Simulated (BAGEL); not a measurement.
# HF/STO-3G (density fitting with cc-pvqz-jkfit) run of CH4ClFOSi (SMILES C[Si](O)(F)Cl)

What is the vertical ionisation energy of CH4ClFOSi at HF/STO-3G (density fitting with cc-pvqz-jkfit)? 

The calculation is run with BAGEL 1.2.2.

5 further runs of the same task are left out: 4 that didn't finish, 1 set aside as unsound or not needed.

### 1 The molecule

CH4ClFOSi has 9 atoms, charge 0, and is taken as a singlet. SMILES: `C[Si](O)(F)Cl`. The coordinates come from a PBE0-D4/def2-TZVP relaxation. This is one conformer, not always the lowest.

Bond lengths: C1–Si2 1.834 Å, Si2–O3 1.623 Å, Si2–F4 1.591 Å, Si2–Cl5 2.049 Å, C1–H6 1.091 Å, C1–H7 1.091 Å, C1–H8 1.092 Å, O3–H9 0.958 Å. Some angles: C1–Si2–O3 109.4°, C1–Si2–F4 110.3°, C1–Si2–Cl5 112.0°, O3–Si2–F4 109.9°, O3–Si2–Cl5 110.0°, F4–Si2–Cl5 105.2°, Si2–C1–H6 110.4°, Si2–C1–H7 110.5°, Si2–C1–H8 110.0°, Si2–O3–H9 119.2°.

### 2 The energy at HF/STO-3G (density fitting with cc-pvqz-jkfit)

calc.json reads:

```json
{ "bagel" : [

{
  "title" : "molecule",
  "basis" : "sto-3g",
  "df_basis" : "cc-pvqz-jkfit",
  "angstrom" : true,
  "geometry" : [
    { "atom" : "C", "xyz" : [      -1.142400,      -0.178600,       0.512200 ] },
    { "atom" : "Si", "xyz" : [       0.561300,       0.218400,      -0.038000 ] },
    { "atom" : "O", "xyz" : [       1.048100,      -0.886600,      -1.122500 ] },
    { "atom" : "F", "xyz" : [       1.553300,       0.230300,       1.206200 ] },
    { "atom" : "Cl", "xyz" : [       0.689400,       2.097500,      -0.845100 ] },
    { "atom" : "H", "xyz" : [      -1.833600,      -0.141900,      -0.331500 ] },
    { "atom" : "H", "xyz" : [      -1.476300,       0.534700,       1.267700 ] },
    { "atom" : "H", "xyz" : [      -1.171800,      -1.182300,       0.942400 ] },
    { "atom" : "H", "xyz" : [       1.860700,      -0.738000,      -1.608600 ] }
  ]
},

{
  "title" : "hf"
},

{
  "title" : "print",
  "file" : "orbitals.molden",
  "orbitals" : true
}

]}
```

Launch:

```bash
BAGEL_NUM_THREADS=1 BAGEL calc.json > calc.out
```

Output:

```text
* using 1 threads per process

  ===============================================================
  ===============================================================

  *** Geometry ***

  { "atom" : "C", "xyz" : [     -2.158823,     -0.337505,      0.967918 ] },
  { "atom" : "Si", "xyz" : [      1.060703,      0.412716,     -0.071810 ] },
  { "atom" : "O", "xyz" : [      1.980622,     -1.675431,     -2.121218 ] },
  { "atom" : "F", "xyz" : [      2.935312,      0.435204,      2.279388 ] },
  { "atom" : "Cl", "xyz" : [      1.302777,      3.963701,     -1.597008 ] },
  { "atom" : "H", "xyz" : [     -3.465002,     -0.268152,     -0.626444 ] },
  { "atom" : "H", "xyz" : [     -2.789803,      1.010437,      2.395606 ] },
  { "atom" : "H", "xyz" : [     -2.214381,     -2.234223,      1.780878 ] },
  { "atom" : "H", "xyz" : [      3.516213,     -1.394618,     -3.039813 ] },

  Number of auxiliary basis functions:      818

  Since a DF basis is specified, we compute 2- and 3-index integrals:
    o Being stored without compression. Storage requirement is 0.009 GB

  Number of basis functions:       37
  Number of electrons      :       58

    * METHOD: MOLECULE                             0.86

  *** RHF ***

  === Nuclear Repulsion ===
   314.0420080391

      * DIIS with orbital gradients will be used.

  === RHF iteration (sto-3g) ===
      0       -951.81238407          0.01388591           0.09
      1       -951.91599291          0.00297574           0.12
      2       -951.92067943          0.00070287           0.08
      3       -951.92111704          0.00014277           0.08
      4       -951.92113615          0.00003623           0.08
      5       -951.92113764          0.00000591           0.08
      6       -951.92113768          0.00000114           0.08
      7       -951.92113768          0.00000033           0.08
      8       -951.92113768          0.00000011           0.08
      9       -951.92113768          0.00000003           0.08
     10       -951.92113768          0.00000001           0.08
    * SCF iteration converged.

    * Permanent dipole moment:
           (    0.115588,     0.748487,    -0.153116) a.u.

    * METHOD: HF                                   1.12

    * METHOD: PRINT                                0.00

  ===============================================================
```

Run time: 2.3 s. Hardware: 1 thread of Intel Xeon Platinum 8259CL at 2.50GHz (Skylake/Cascade Lake), shared host; peak memory 0.098 GiB.

### 3 The doublet cation at the same level

calc.json: that of step 2 with these lines changed.

```diff
@@ -21,3 +21,5 @@
 {
-  "title" : "hf"
+  "title" : "uhf",
+  "charge" : 1,
+  "nopen" : 1
 },
```

Launch:

```bash
BAGEL_NUM_THREADS=1 BAGEL calc.json > calc.out
```

Output:

```text
* using 1 threads per process

  ===============================================================
  ===============================================================

  *** Geometry ***

  { "atom" : "C", "xyz" : [     -2.158823,     -0.337505,      0.967918 ] },
  { "atom" : "Si", "xyz" : [      1.060703,      0.412716,     -0.071810 ] },
  { "atom" : "O", "xyz" : [      1.980622,     -1.675431,     -2.121218 ] },
  { "atom" : "F", "xyz" : [      2.935312,      0.435204,      2.279388 ] },
  { "atom" : "Cl", "xyz" : [      1.302777,      3.963701,     -1.597008 ] },
  { "atom" : "H", "xyz" : [     -3.465002,     -0.268152,     -0.626444 ] },
  { "atom" : "H", "xyz" : [     -2.789803,      1.010437,      2.395606 ] },
  { "atom" : "H", "xyz" : [     -2.214381,     -2.234223,      1.780878 ] },
  { "atom" : "H", "xyz" : [      3.516213,     -1.394618,     -3.039813 ] },

  Number of auxiliary basis functions:      818

  Since a DF basis is specified, we compute 2- and 3-index integrals:
    o Being stored without compression. Storage requirement is 0.009 GB

  Number of basis functions:       37
  Number of electrons      :       58

    * METHOD: MOLECULE                             0.83

  *** Open-shell HF ***

  === Nuclear Repulsion ===
   314.0420080391

      * DIIS with orbital gradients will be used.

  === UHF iteration (sto-3g) ===
      0       -951.35620430          0.03512552           0.16
      1       -951.52250373          0.01440733           0.17
      2       -951.54473296          0.00505291           0.16
      3       -951.54912418          0.00135826           0.17
      4       -951.55094010          0.00113556           0.18
      5       -951.55298917          0.00107398           0.18
      6       -951.55394980          0.00108861           0.15
      7       -951.55371442          0.00108654           0.15
      8       -951.55278697          0.00097486           0.15
      9       -951.55281051          0.00092088           0.15
     10       -951.55206597          0.00064396           0.15
     11       -951.55223627          0.00052299           0.15
     12       -951.55277326          0.00053575           0.15
     13       -951.55306283          0.00046816           0.15
     14       -951.55323342          0.00041158           0.15
     15       -951.55362348          0.00026130           0.16
     16       -951.55372952          0.00022534           0.15
     17       -951.55391360          0.00018725           0.15
     18       -951.55406338          0.00013132           0.15
     19       -951.55413836          0.00007243           0.15
     20       -951.55415013          0.00005782           0.15
     21       -951.55416174          0.00004941           0.17
     22       -951.55416528          0.00004439           0.15
     23       -951.55416898          0.00003349           0.15
     24       -951.55417374          0.00002070           0.15
     25       -951.55417473          0.00001637           0.15
     26       -951.55417543          0.00001434           0.15
[... 27 lines of this table left out ...]
     54       -951.55417658          0.00000012           0.15
     55       -951.55417658          0.00000010           0.15
     56       -951.55417658          0.00000009           0.15
     57       -951.55417658          0.00000008           0.15
     58       -951.55417658          0.00000007           0.15
     59       -951.55417658          0.00000004           0.15
     60       -951.55417658          0.00000003           0.15
     61       -951.55417658          0.00000002           0.15
     62       -951.55417658          0.00000002           0.15
     63       -951.55417658          0.00000002           0.15
     64       -951.55417658          0.00000001           0.15
     65       -951.55417658          0.00000001           0.15
     66       -951.55417658          0.00000001           0.15
    * SCF iteration converged.

    * S^2 (UHF) is 0.7899

    * Permanent dipole moment:
           (    0.567610,     0.493143,    -0.423465) a.u.

    * METHOD: UHF                                 10.49

    * METHOD: PRINT                                0.00

  ===============================================================
```

Wall time 12 s (1 thread of Intel Xeon Platinum 8259CL at 2.50GHz (Skylake/Cascade Lake), shared host); peak memory 0.1 GiB.

### 4 Results

Level: HF/STO-3G (density fitting with cc-pvqz-jkfit).

| quantity | value |
| --- | --- |
| singlet CH4ClFOSi: total energy | -951.92114 Eh |
| singlet CH4ClFOSi: dipole moment | 1.96 D |
| singlet CH4ClFOSi: HOMO energy | -10.34 eV |
| singlet CH4ClFOSi: LUMO energy | 9.79 eV |
| singlet CH4ClFOSi: HOMO–LUMO gap | 20.12 eV |
| doublet cation: total energy | -951.55418 Eh |
| doublet cation: ⟨S²⟩ | 0.790 |
| vertical ionisation energy (to the doublet cation) | 9.986 eV |

Removing an electron at fixed nuclei costs 9.99 eV (230 kcal/mol). −ε(HOMO) before ionisation, 10.34 eV, is 0.35 eV above this ionisation energy. In a minimal basis such a difference can be off by several eV, whatever the method.
